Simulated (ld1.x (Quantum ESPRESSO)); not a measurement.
# A TM potential for zirconium, from input to tests

Task: generate the file, and judge it by its errors in other configurations, its logarithmic derivatives, its ghosts and its cutoff.

Method: ld1.x (Quantum ESPRESSO) 7.5, PBEsol, scalar-relativistic.

## Step 1: Settings

Typed settings, in words:

- element: zirconium (Zr, Z = 40)
- type: norm-conserving Troullier–Martins (Kleinman–Bylander form)
- frozen core: [Kr]
- valence charge: 4
- reference configuration: 4d1 5s0 5p0 (charge +3)
- partial waves: 5s (bound, empty): rc 2.65 bohr; 5p (bound, empty): rc 2.55 bohr; 4d (bound): rc 1.75 bohr
- local potential: the d channel
- core correction: a·sin(br)/r model core inside 0.85 bohr

The outer shells as boxes (Hund's rule for the drawing; the calculation is spin-unpolarised):

```
[Kr] core
4d [↑ ][  ][  ][  ][  ]
5s [  ]
5p [  ][  ][  ]
```

## Step 2: Generating the potential

The input, Zr.in:

```
 &input
   title='Zr', zed=40., rel=1, dft='PBESOL', iswitch=3,
   config='[Kr] 4d1 5s0 5p0',
   nld=3, rlderiv=2.90, eminld=-4.0, emaxld=5.0, deld=0.02
 /
 &inputp
   pseudotype=2, tm=.true., lloc=2,
   nlcc=.true., rcore=0.85,
   file_pseudopw='Zr.UPF', file_wfcaegen='ae.wfc', file_wfcncgen='nc.wfc', file_beta='beta', file_chi='chi'
 /
3
5S  1  0   0.00   0.00  2.65  2.65  0.0
5P  2  1   0.00   0.00  2.55  2.55  0.0
4D  3  2   1.00   0.00  1.75  1.75  0.0
 &test
   configts(1)='4d1 5s0 5p0'
 /
```

Started as:

```
$ ld1.x < Zr.in > Zr.out
```

Output in Zr.out (without the banner and most projector matrices):

```text
     Program LD1 v.7.5
     --------------------------- All-electron run ----------------------------

     Zr
     scalar relativistic calculation

     atomic number is 40.00
     dft =PBESOL   lsd =0 sic =0 latt =0  beta=0.20 tr2=1.0E-14
     Exchange-correlation= PBESOL
                           (   1   4  10   8   0   0   0)
     mesh =1225 r(mesh) = 100.59681 a.u. xmin = -7.00 dx = 0.01250
     1 Ry =  13.60569312 eV, c = 137.03599908

     n l     nl                  e(Ry)          e(Ha)          e(eV)
     1 0     1S 1( 2.00)     -1311.3050      -655.6525    -17841.2135
     2 0     2S 1( 2.00)      -183.4706       -91.7353     -2496.2452
     2 1     2P 1( 6.00)      -163.8674       -81.9337     -2229.5290
     3 0     3S 1( 2.00)       -31.7499       -15.8749      -431.9788
     3 1     3P 1( 6.00)       -25.3652       -12.6826      -345.1109
     4 0     4S 1( 2.00)        -5.9902        -2.9951       -81.5005
     4 1     4P 1( 6.00)        -4.3467        -2.1734       -59.1401
     3 2     3D 1(10.00)       -14.8792        -7.4396      -202.4418
     4 2     4D 1( 1.00)        -2.0694        -1.0347       -28.1553
     5 0     5S 1( 0.00)        -1.7704        -0.8852       -24.0870
     5 1     5P 1( 0.00)        -1.3782        -0.6891       -18.7512

     final scf error:  9.3E-15 reached in  22 iterations

     Etot =   -7189.832526 Ry,   -3594.916263 Ha,  -97822.654958 eV

     Ekin =    7392.322677 Ry,    3696.161338 Ha,  100577.673804 eV
     Encl =  -17242.008680 Ry,   -8621.004340 Ha, -234589.478929 eV
     Eh   =    2882.065932 Ry,    1441.032966 Ha,   39212.504628 eV
     Exc  =    -222.212454 Ry,    -111.106227 Ha,   -3023.354461 eV

     normalization and overlap integrals

     s(1S/1S) =  1.000000  <r> =   0.0371  <r2> =    0.0019  r(max) =   0.0241
     s(2S/2S) =  1.000000  <r> =   0.1627  <r2> =    0.0312  r(max) =   0.1368
     s(2P/2P) =  1.000000  <r> =   0.1418  <r2> =    0.0246  r(max) =   0.1093
     s(3S/3S) =  1.000000  <r> =   0.4587  <r2> =    0.2413  r(max) =   0.4060
     s(3P/3P) =  1.000000  <r> =   0.4623  <r2> =    0.2491  r(max) =   0.4010
     s(4S/4S) =  1.000000  <r> =   1.2021  <r2> =    1.6353  r(max) =   1.0764
     s(4P/4P) =  1.000000  <r> =   1.3406  <r2> =    2.0514  r(max) =   1.1748
     s(3D/3D) =  1.000000  <r> =   0.4524  <r2> =    0.2476  r(max) =   0.3451
     s(4D/4D) =  1.000000  <r> =   1.8287  <r2> =    3.9130  r(max) =   1.4898
     s(5S/5S) =  1.000000  <r> =   2.9149  <r2> =    9.5032  r(max) =   2.6808
     s(5P/5P) =  1.000000  <r> =   3.3807  <r2> =   12.7989  r(max) =   3.1147

     ------------------------ End of All-electron run ------------------------

     --------------------- Generating NC pseudopotential ---------------------

      Generating local pot.: lloc=2, matching radius rcloc =   1.7500

      Computing core charge for nlcc:

       r > 0.86 : true rho core
       r < 0.86 : rho core = a sin(br)/r    a=  14.39  b=   2.61

      Integrated core pseudo-charge :  12.18

      Wfc   5S  rcut= 2.681  Using Troullier-Martins method

      Wfc   5P  rcut= 2.550  Using Troullier-Martins method

     ------------------- End of pseudopotential generation -------------------

     [... the all-electron block is printed once more ...]


     Computing logarithmic derivative in   2.90778
     Computing logarithmic derivative in   2.90778
     Computing the partial wave expansion
     R is outside the sphere for l=    0 j= 0.00
     R is outside the sphere for l=    1 j= 0.00
       no projector for channel:   2

     ---------------------- Testing the pseudopotential ----------------------

     Zr
     scalar relativistic calculation

     atomic number is 40.00   valence charge is  4.00
     dft =PBESOL   lsd =0 sic =0 latt =0  beta=0.20 tr2=1.0E-14
     mesh =1225 r(mesh) = 100.59681 xmin = -7.00 dx = 0.01250

     n l     nl             e AE (Ry)        e PS (Ry)    De AE-PS (Ry)
     3 2     4D   1( 1.00)       -2.06937       -2.06937       -0.00000
     1 0     5S   1( 0.00)       -1.77036       -1.77036        0.00000
     2 1     5P   1( 0.00)       -1.37819       -1.37818       -0.00000

     eps = 1.5E-15  iter =  4

     Etot =   -7189.832526 Ry,   -3594.916263 Ha,  -97822.654958 eV
     Etotps =   -20.130988 Ry,     -10.065494 Ha,    -273.896043 eV

     Ekin =       3.619486 Ry,       1.809743 Ha,      49.245615 eV
     Encl =      -5.564842 Ry,      -2.782421 Ha,     -75.713537 eV
     Ehrt =       0.491902 Ry,       0.245951 Ha,       6.692674 eV
     Ecxc =     -18.677534 Ry,      -9.338767 Ha,    -254.120795 eV
     (Ecc =     -17.592316 Ry,      -8.796158 Ha,    -239.355650 eV)

     ---------------------- End of pseudopotential test ----------------------
```

Wall time 1.4 s (1 thread, shared host). (Generation and the later configuration tests together.)

All-electron and pseudo partial waves u(r) = r·R(r), from the program's wave files:

```csv
r (bohr),5p AE,5p PS
0.132,-0.0784,0.0091
0.265,0.1709,0.0351
0.398,0.1783,0.0730
0.530,0.0249,0.1154
0.663,-0.1496,0.1558
0.795,-0.2756,0.1878
0.928,-0.3372,0.2093
1.060,-0.3385,0.2207
1.193,-0.2927,0.2257
1.325,-0.2151,0.2284
1.458,-0.1175,0.2333
1.590,-0.0120,0.2441
1.723,0.0952,0.2639
1.855,0.1970,0.2947
1.988,0.2912,0.3377
2.120,0.3740,0.3907
2.252,0.4452,0.4488
2.385,0.5048,0.5051
2.518,0.5526,0.5526
2.650,0.5887,0.5887
2.782,0.6145,0.6145
2.915,0.6309,0.6309
3.048,0.6387,0.6387
3.180,0.6391,0.6391
3.312,0.6330,0.6330
3.445,0.6213,0.6213
```

## Step 3: Testing the new file in other configurations

The input, Zr.test.in:

```
 &input
   title='Zr', zed=40., rel=1, dft='PBESOL', iswitch=2,
   config='[Kr] 4d1 5s0 5p0'
 /
 &test
   file_pseudo='Zr.UPF', nconf=8,
   configts(1)='4d1 5s0 5p0',
   configts(2)='4d2 5s2 5p0',
   configts(3)='4d2 5s1 5p0',
   configts(4)='4d2 5s0 5p0',
   configts(5)='4d2 5s1.5 5p0',
   configts(6)='4d1 5s2 5p1',
   configts(7)='4d3 5s1 5p0',
   configts(8)='4d2.5 5s1.5 5p0'
 /
```

Started as:

```
$ ld1.x < Zr.test.in > Zr.test.out
```

Zr.test.out, the pseudopotential blocks, each with the warnings that came before it:

```text
     ---------------------- Testing the pseudopotential ----------------------

     Zr
     scalar relativistic calculation

     atomic number is 40.00   valence charge is  4.00
     dft =PBESOL   lsd =0 sic =0 latt =0  beta=0.20 tr2=1.0E-14
     mesh =1225 r(mesh) = 100.59681 xmin = -7.00 dx = 0.01250

     n l     nl             e AE (Ry)        e PS (Ry)    De AE-PS (Ry)
     3 2     4D   1( 1.00)       -2.06937       -2.06937       -0.00000
     1 0     5S   1( 0.00)       -1.77036       -1.77036        0.00000
     2 1     5P   1( 0.00)       -1.37819       -1.37818       -0.00000

     eps = 1.5E-15  iter =  4

     Etot =   -7189.832526 Ry,   -3594.916263 Ha,  -97822.654958 eV
     Etotps =   -20.130988 Ry,     -10.065494 Ha,    -273.896043 eV

     Ekin =       3.619486 Ry,       1.809743 Ha,      49.245615 eV
     Encl =      -5.564842 Ry,      -2.782421 Ha,     -75.713537 eV
     Ehrt =       0.491902 Ry,       0.245951 Ha,       6.692674 eV
     Ecxc =     -18.677534 Ry,      -9.338767 Ha,    -254.120795 eV
     (Ecc =     -17.592316 Ry,      -8.796158 Ha,    -239.355650 eV)

     ---------------------- End of pseudopotential test ----------------------

     ---------------------- Testing the pseudopotential ----------------------

     Zr
     [...]
     n l     nl             e AE (Ry)        e PS (Ry)    De AE-PS (Ry)
     3 2     4D   1( 2.00)       -0.26544       -0.25195       -0.01349  !
     1 0     5S   1( 2.00)       -0.32814       -0.33212        0.00398
     2 1     5P   1( 0.00)       -0.10682       -0.06842       -0.03840  !

     eps = 5.6E-15  iter = 11

     Etot =   -7192.968336 Ry,   -3596.484168 Ha,  -97865.319830 eV
     Etotps =   -23.255959 Ry,     -11.627979 Ha,    -316.413439 eV
     dEtot_ae =      -3.135810 Ry
     dEtot_ps =      -3.124971 Ry,   Delta E=      -0.010839 Ry

     [...]
     ---------------------- End of pseudopotential test ----------------------

     ---------------------- Testing the pseudopotential ----------------------

     Zr
     [...]
     n l     nl             e AE (Ry)        e PS (Ry)    De AE-PS (Ry)
     3 2     4D   1( 2.00)       -0.73531       -0.71558       -0.01973  !
     1 0     5S   1( 1.00)       -0.73321       -0.73635        0.00315
     2 1     5P   1( 0.00)       -0.45904       -0.43012       -0.02892  !

     eps = 8.9E-15  iter =  7

     Etot =   -7192.441299 Ry,   -3596.220650 Ha,  -97858.149121 eV
     Etotps =   -22.725152 Ry,     -11.362576 Ha,    -309.191451 eV
     dEtot_ae =      -2.608773 Ry
     dEtot_ps =      -2.594165 Ry,   Delta E=      -0.014608 Ry

     [...]
     ---------------------- End of pseudopotential test ----------------------

     ---------------------- Testing the pseudopotential ----------------------

     Zr
     [...]
     n l     nl             e AE (Ry)        e PS (Ry)    De AE-PS (Ry)
     3 2     4D   1( 2.00)       -1.26900       -1.24174       -0.02725  !
     1 0     5S   1( 0.00)       -1.16888       -1.16886       -0.00003
     2 1     5P   1( 0.00)       -0.84486       -0.82909       -0.01577  !

     eps = 3.2E-18  iter =  7

     Etot =   -7191.492496 Ry,   -3595.746248 Ha,  -97845.240004 eV
     Etotps =   -21.774443 Ry,     -10.887221 Ha,    -296.256389 eV
     dEtot_ae =      -1.659970 Ry
     dEtot_ps =      -1.643455 Ry,   Delta E=      -0.016515 Ry

     [...]
     ---------------------- End of pseudopotential test ----------------------

     ---------------------- Testing the pseudopotential ----------------------

     Zr
     [...]
     n l     nl             e AE (Ry)        e PS (Ry)    De AE-PS (Ry)
     3 2     4D   1( 2.00)       -0.49111       -0.47475       -0.01637  !
     1 0     5S   1( 1.50)       -0.52533       -0.52909        0.00376
     2 1     5P   1( 0.00)       -0.27673       -0.24141       -0.03531  !

     eps = 6.5E-15  iter =  9

     Etot =   -7192.755536 Ry,   -3596.377768 Ha,  -97862.424528 eV
     Etotps =   -23.041176 Ry,     -11.520588 Ha,    -313.491165 eV
     dEtot_ae =      -2.923009 Ry
     dEtot_ps =      -2.910188 Ry,   Delta E=      -0.012822 Ry

     [...]
     ---------------------- End of pseudopotential test ----------------------

     ---------------------- Testing the pseudopotential ----------------------

     Zr
     [...]
     n l     nl             e AE (Ry)        e PS (Ry)    De AE-PS (Ry)
     3 2     4D   1( 1.00)       -0.46617       -0.44060       -0.02558  !
     1 0     5S   1( 2.00)       -0.43283       -0.42984       -0.00299
     2 1     5P   1( 1.00)       -0.17620       -0.16108       -0.01512  !

     eps = 3.7E-15  iter = 15

     Etot =   -7192.746180 Ry,   -3596.373090 Ha,  -97862.297236 eV
     Etotps =   -23.031977 Ry,     -11.515989 Ha,    -313.366016 eV
     dEtot_ae =      -2.913654 Ry
     dEtot_ps =      -2.900990 Ry,   Delta E=      -0.012664 Ry

     [...]
     ---------------------- End of pseudopotential test ----------------------

     Warning: n=2, l=1 expected 0 nodes, found 1
     ---------------------- Testing the pseudopotential ----------------------

     Zr
     [...]
     n l     nl             e AE (Ry)        e PS (Ry)    De AE-PS (Ry)
     3 2     4D   1( 3.00)       -0.17243       -0.16157       -0.01086  !
     1 0     5S   1( 1.00)       -0.28441       -0.29572        0.01131  !
     2 1     5P   1( 0.00)       -0.08488       -0.08488        0.00000

     eps = 8.7E-15  iter = 14

     Etot =   -7192.879481 Ry,   -3596.439741 Ha,  -97864.110891 eV
     Etotps =   -23.146402 Ry,     -11.573201 Ha,    -314.922843 eV
     dEtot_ae =      -3.046955 Ry
     dEtot_ps =      -3.015414 Ry,   Delta E=      -0.031541 Ry

     [...]
     ---------------------- End of pseudopotential test ----------------------

     ---------------------- Testing the pseudopotential ----------------------

     Zr
     [...]
     n l     nl             e AE (Ry)        e PS (Ry)    De AE-PS (Ry)
     3 2     4D   1( 2.50)       -0.21489       -0.20110       -0.01379  !
     1 0     5S   1( 1.50)       -0.30472       -0.31186        0.00714  !
     2 1     5P   1( 0.00)       -0.09483       -0.09483        0.00000

     eps = 7.7E-15  iter = 12

     Etot =   -7192.930071 Ry,   -3596.465036 Ha,  -97864.799201 eV
     Etotps =   -23.207904 Ry,     -11.603952 Ha,    -315.759623 eV
     dEtot_ae =      -3.097545 Ry
     dEtot_ps =      -3.076916 Ry,   Delta E=      -0.020628 Ry

     [...]
     ---------------------- End of pseudopotential test ----------------------
```

The tests as a table, with energies relative to 4d1 5s0 5p0. A star marks tests that logged a warning.

```csv
valence configuration,charge,ΔE all-electron (eV),error AE − PS (meV)
4d2 5s2 5p0,0,-42.665,-147
4d2 5s1 5p0,+1,-35.494,-199
4d2 5s0 5p0,+2,-22.585,-225
4d2 5s1.5 5p0,+0.5,-39.770,-174
4d1 5s2 5p1,0,-39.642,-172
4d3 5s1 5p0 *,0,-41.456,-429
4d2.5 5s1.5 5p0,0,-42.144,-281
```

## Step 4: Logarithmic derivatives

Taken from the files of the generation run. The phase is arctan(r·u′/u) with u = r·R, unwrapped, with energies in Ry. A pole is an energy at which the radial function vanishes at the test radius. The pseudo phase is shifted by a multiple of π to meet the all-electron one at the reference energy. Levels narrower than the energy grid can be missing from the poles. The last column is the largest difference on the grid between −1 and +1 Ry.

| channel | radius (bohr) | reference (Ry) | poles AE | poles PS | window around the reference with phases within 0.05 rad (Ry) | largest difference near zero (rad) |
| --- | --- | --- | --- | --- | --- | --- |
| s | 2.91 | -1.77 | 0.16 | -0.15, 3.26 | below 0.1 | 0.159 |
| p | 2.91 | -1.38 | 1.23 | -2.25, 1.34 | -1.9 to 3.0 | 0.036 |
| d | 2.91 | -2.07 | -1.74, 3.20 | -1.74, 3.18 | the whole range | 0.012 |

Phases (rad) along the scan:

```csv
E (Ry),s AE,s PS,d AE,d PS
-4.00,1.303,1.295,1.333,1.333
-3.52,1.252,1.244,1.294,1.294
-3.04,1.165,1.156,1.220,1.220
-2.56,0.979,0.969,0.977,0.977
-2.08,0.402,0.395,-1.121,-1.121
-1.60,-0.803,-0.805,-1.635,-1.635
-1.12,-1.279,-1.291,-1.771,-1.772
-0.64,-1.445,-1.468,-1.897,-1.898
-0.16,-1.531,-1.569,-2.118,-2.120
0.32,-1.588,-1.658,-2.774,-2.783
0.80,-1.635,-1.793,-3.949,-3.957
1.28,-1.679,-2.389,-4.379,-4.383
1.76,-1.731,-4.309,-4.537,-4.538
2.24,-1.801,-4.572,-4.618,-4.620
2.72,-1.923,-4.658,-4.672,-4.673
3.20,-2.215,-4.707,-4.712,-4.714
3.68,-3.182,-4.745,-4.747,-4.749
4.16,-4.122,-4.780,-4.782,-4.784
4.64,-4.404,-4.818,-4.821,-4.824
```

## Step 5: Plane-wave convergence, by spherical Bessel functions

This step uses the generator's waves and projectors in a separate script. Basis: spherical Bessel functions vanishing at 20 bohr, q² up to the cutoff; potential fixed at the reference.

All-electron valence levels (Ry): 5s -1.7704, 5p -1.3782, 4d -2.0694. The lowest levels of each channel (Ry) by cutoff; the last column sums, over occupied levels, occupation times the distance from the level at 400 Ry. A positive value at high cutoff is not a bound level.

```csv
cutoff (Ry),s #1,s #2,p #1,p #2,d #1,f #1,Σ f·Δε (mRy)
8,-4.8613,-1.7650,-1.4037,-0.6741,-1.7183,-0.6877,351.1
10,-5.5310,-1.7679,-1.4161,-0.6814,-1.8163,-0.6924,253.1
12,-5.9618,-1.7695,-1.4632,-1.1680,-1.8960,-0.6957,173.4
18,-6.3773,-1.7701,-2.0904,-1.3765,-2.0164,-0.6999,52.9
21,-6.4192,-1.7702,-2.1942,-1.3777,-2.0397,-0.7006,29.6
25,-6.4376,-1.7703,-2.2538,-1.3777,-2.0539,-0.7012,15.5
30,-6.4473,-1.7703,-2.2723,-1.3778,-2.0643,-0.7014,5.0
40,-6.4497,-1.7704,-2.2825,-1.3779,-2.0691,-0.7015,0.3
45,-6.4497,-1.7704,-2.2839,-1.3780,-2.0693,-0.7016,0.1
50,-6.4500,-1.7704,-2.2839,-1.3781,-2.0693,-0.7016,0.0
400,-6.4505,-1.7704,-2.2848,-1.3782,-2.0694,-0.7016,0.0
```

The sum stays within 10 mRy from 30 Ry and within 1 mRy from 40 Ry. The sum leaves out empty levels, which can need more. Ghost test: ghost states, bound below the all-electron valence or empty levels of the same l: s at -87.8 eV, p at -31.1 eV.

## Step 6: Outcome

```
                                                quantity                                                   value
               cutoffs for 10 and 1 mRy, occupied levels                                         30 Ry and 40 Ry
                                            bound ghosts                          s at -87.76 eV, p at -31.09 eV
                            largest test error (AE − PS)  -429 meV, for 4d3 5s1 5p0 (this test logged a warning)
largest phase difference near zero energy, channels read                                               0.159 rad
```

It has a bound ghost (s, p), a state that the atom doesn't have, and that rules the file out. The worst unpolarised test, 4d3 5s1 5p0, is off by 429 meV on 41.5 eV; by total energies transferability rates as poor. The potential is soft on the atom at that tolerance: the looser tolerance needs 30 Ry. Near zero energy the largest phase difference among the channels read is 0.16 rad, in the s channel. The pseudo curves have a pole with no partner nearby in the atom's: p at -2.25 Ry. All of this concerns the isolated atom, not yet a solid.
